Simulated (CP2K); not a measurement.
# C5H8O2 (acetylacetone (keto form)) at DFTB2

What is the vertical singlet–triplet gap of C5H8O2 (acetylacetone (keto form)) at DFTB2? 

The results are computed with CP2K 2026.2.

3 further runs of the same task are left out: 3 set aside as unsound or not needed.

### 1 The system as given

C5H8O2 has 15 atoms, charge 0, and is taken as a singlet. As SMILES, `CC(=O)CC(C)=O`. The coordinates come from a GFN2-xTB relaxation. This is one conformer, not always the lowest.

Bond lengths: C1–C2 1.498 Å, C2–O3 1.203 Å, C2–C4 1.524 Å, C4–C5 1.523 Å, C5–C6 1.498 Å, C5–O7 1.203 Å, C1–H8 1.088 Å, C1–H9 1.087 Å, C1–H10 1.089 Å, C4–H11 1.088 Å, C4–H12 1.088 Å, C6–H13 1.089 Å, C6–H14 1.089 Å, C6–H15 1.087 Å. Some angles: C1–C2–O3 124.5°, C1–C2–C4 113.8°, O3–C2–C4 121.6°, C2–C4–C5 104.7°, C4–C5–C6 113.8°, C4–C5–O7 121.6°, C6–C5–O7 124.6°, C2–C1–H8 109.5°, C2–C1–H9 110.6°, C2–C1–H10 109.2°.

### 2 A single-point energy at DFTB2

File molecule.xyz:

```xyz
15

C     -0.092400    -2.136780     0.461470
C     -0.308850    -1.036160    -0.532090
O     -1.279020    -0.933850    -1.235960
C      0.796330     0.012750    -0.539870
C      0.362550     1.040360     0.497840
C     -0.511570     2.125470    -0.053340
O      0.668610     0.933110     1.656540
H      0.733190    -2.765100     0.132580
H     -0.987730    -2.744740     0.559460
H      0.176700    -1.702790     1.423070
H      0.859960     0.470920    -1.524900
H      1.744120    -0.431590    -0.242490
H     -1.293570     1.678470    -0.665150
H      0.081070     2.780910    -0.689380
H     -0.949400     2.709010     0.752200
```

File job.inp:

```
&GLOBAL
  PROJECT job
  RUN_TYPE ENERGY
  PRINT_LEVEL MEDIUM
&END GLOBAL
&FORCE_EVAL
  METHOD QS
  &DFT
    CHARGE 0
    MULTIPLICITY 1
    &QS
      METHOD DFTB
      EPS_DEFAULT 1.0E-10
      &DFTB
        SELF_CONSISTENT T
        &PARAMETER
          PARAM_FILE_PATH DFTB/scc
          PARAM_FILE_NAME scc_parameter
          UFF_FORCE_FIELD uff_table
        &END PARAMETER
      &END DFTB
    &END QS
    ! isolated system
    &POISSON
      PERIODIC NONE
      POISSON_SOLVER ANALYTIC
    &END POISSON
    ! SCF settings
    &SCF
      SCF_GUESS ATOMIC
      EPS_SCF 1.0E-06
      MAX_SCF 100
      &DIAGONALIZATION
        ALGORITHM STANDARD
      &END DIAGONALIZATION
      &MIXING
        METHOD DIRECT_P_MIXING
        ALPHA 0.4
      &END MIXING
    &END SCF
    ! extra output
    &PRINT
      &MOMENTS
        PERIODIC F
        REFERENCE COM
        MAX_MOMENT 1
      &END MOMENTS
      &MO ON
        ENERGIES T
        OCCUPATION_NUMBERS T
        NDIGITS 6
        &EACH
          QS_SCF 0
        &END EACH
        ADD_LAST NUMERIC
      &END MO
      &HIRSHFELD OFF
      &END HIRSHFELD
    &END PRINT
  &END DFT
  ! structure
  &SUBSYS
    &CELL
      ABC [angstrom] 15 17.5 15.2
      PERIODIC NONE
    &END CELL
    &TOPOLOGY
      COORD_FILE_NAME molecule.xyz
      COORD_FILE_FORMAT XYZ
      &CENTER_COORDINATES
      &END CENTER_COORDINATES
    &END TOPOLOGY
  &END SUBSYS
&END FORCE_EVAL
```

Launch:

```bash
$ OMP_NUM_THREADS=1 cp2k.psmp -i job.inp -o job.out
```

Log:

```text
CP2K| version string:                                       CP2K version 2026.2
[...]
 GLOBAL| Method name                                                        CP2K
[...]
 GLOBAL| Run type                                                         ENERGY
[...]
                             - Atoms:                                         15
[...]
                             - Spherical basis functions:                     36
[...]
 Number of electrons:                                                         40
[...]
     1 P_Mix/Diag. 0.40E+00    0.0     1.24013728       -14.5967048900 -1.46E+01
[...]
     9 DIIS/Diag.  0.86E-06    0.0     0.00000098       -18.2452398240 -9.23E-12
  *** SCF run converged in     9 steps ***
[...]
 TB_DIPOLE| Moment [Debye]          1.02946954       0.00423558      -0.70946835
 TB_DIPOLE| Derivative [a.u.]       0.00000000       0.00000000       0.00000000
[...]
 ENERGY| Total FORCE_EVAL ( QS ) energy [hartree]            -18.245239824047161
[...]
```

Run time: 0.95 s. Hardware: 1 thread of Intel Xeon Platinum 8375C at 2.90GHz (Ice Lake), shared host; peak memory 0.19 GiB.

### 3 The triplet, same level

molecule.xyz is that of step 2.

File qs.inp:

```
&GLOBAL
 PROJECT_NAME qs
 RUN_TYPE ENERGY
 PRINT_LEVEL MEDIUM
&END GLOBAL

&FORCE_EVAL
 METHOD QS
 &DFT
  CHARGE 0
  MULTIPLICITY 3
  UKS T
  &QS
   METHOD DFTB
   EPS_DEFAULT 1.0E-10
   &DFTB
    SELF_CONSISTENT T
    &PARAMETER
     PARAM_FILE_PATH DFTB/scc
     PARAM_FILE_NAME scc_parameter
     UFF_FORCE_FIELD uff_table
    &END PARAMETER
   &END DFTB
  &END QS
  &POISSON
   PERIODIC NONE
   POISSON_SOLVER ANALYTIC
  &END POISSON
  &SCF
   SCF_GUESS ATOMIC
   EPS_SCF 1.0E-06
   MAX_SCF 50
   &OT ON
    MINIMIZER DIIS
    PRECONDITIONER FULL_ALL
   &END OT
   &OUTER_SCF
    EPS_SCF 1.0E-06
    MAX_SCF 8
   &END OUTER_SCF
  &END SCF
  &PRINT
   &MOMENTS
    PERIODIC F
    REFERENCE COM
    MAX_MOMENT 1
   &END MOMENTS
   &MO_CUBES
    NLUMO 3
    NHOMO -1
    WRITE_CUBE F
   &END MO_CUBES
   &HIRSHFELD OFF
   &END HIRSHFELD
  &END PRINT
 &END DFT
 &SUBSYS
  &CELL
   ABC [angstrom] 15 17.5 15.2
   PERIODIC NONE
  &END CELL
  &TOPOLOGY
   COORD_FILE_NAME molecule.xyz
   COORD_FILE_FORMAT XYZ
   &CENTER_COORDINATES
   &END CENTER_COORDINATES
  &END TOPOLOGY
 &END SUBSYS
&END FORCE_EVAL
```

Launch:

```bash
$ OMP_NUM_THREADS=1 cp2k.psmp -i qs.inp -o qs.out
```

Log:

```text
CP2K| version string:                                       CP2K version 2026.2
[...]
 GLOBAL| Method name                                                        CP2K
[...]
 GLOBAL| Run type                                                         ENERGY
[...]
                             - Atoms:                                         15
[...]
                             - Spherical basis functions:                     36
[...]
 Number of electrons:                                                         21
[...]
     1 OT DIIS     0.15E+00    0.0     0.14927862       -13.4200416831 -1.34E+01
[...]
     7 OT DIIS     0.15E+00    0.0     0.00000024       -18.0887276421 -9.04E-10
  *** SCF run converged in     7 steps ***
[...]
 TB_DIPOLE| Moment [Debye]          0.96045638       0.00378960      -0.65814049
 TB_DIPOLE| Derivative [a.u.]       0.00000000       0.00000000       0.00000000
 *** WARNING in qs_scf_post_tb.F:608 :: Printing of MO cube files not ***
 *** implemented for TB methods.                                      ***
 ENERGY| Total FORCE_EVAL ( QS ) energy [hartree]            -18.088727642111838
[...]
```

Run time: 2.1 s. Hardware: 1 thread of Intel Xeon Platinum 8375C at 2.90GHz (Ice Lake), shared host; peak memory 0.19 GiB.

### 4 What came out

Level: DFTB2.

| quantity | value |
| --- | --- |
| singlet: total energy | -18.24524 Eh |
| singlet: dipole moment (from atomic charges alone) | 1.25 D |
| singlet: HOMO energy | -5.89 eV |
| triplet: total energy | -18.08873 Eh |
| triplet: dipole moment (from atomic charges alone) | 1.16 D |
| vertical energy of the triplet above the singlet | 4.259 eV |

**Reading.** The method runs without spin polarisation, so open shells lack the exchange term that lowers high spin: such gaps come out too high and can have the wrong sign. At this shape the triplet lies 4.26 eV (98 kcal/mol) above the singlet. The dipole (singlet) comes from point charges on the atoms alone, without atomic dipoles, so it is partial. The dipole (triplet) comes from point charges on the atoms alone, without atomic dipoles, so it is partial.
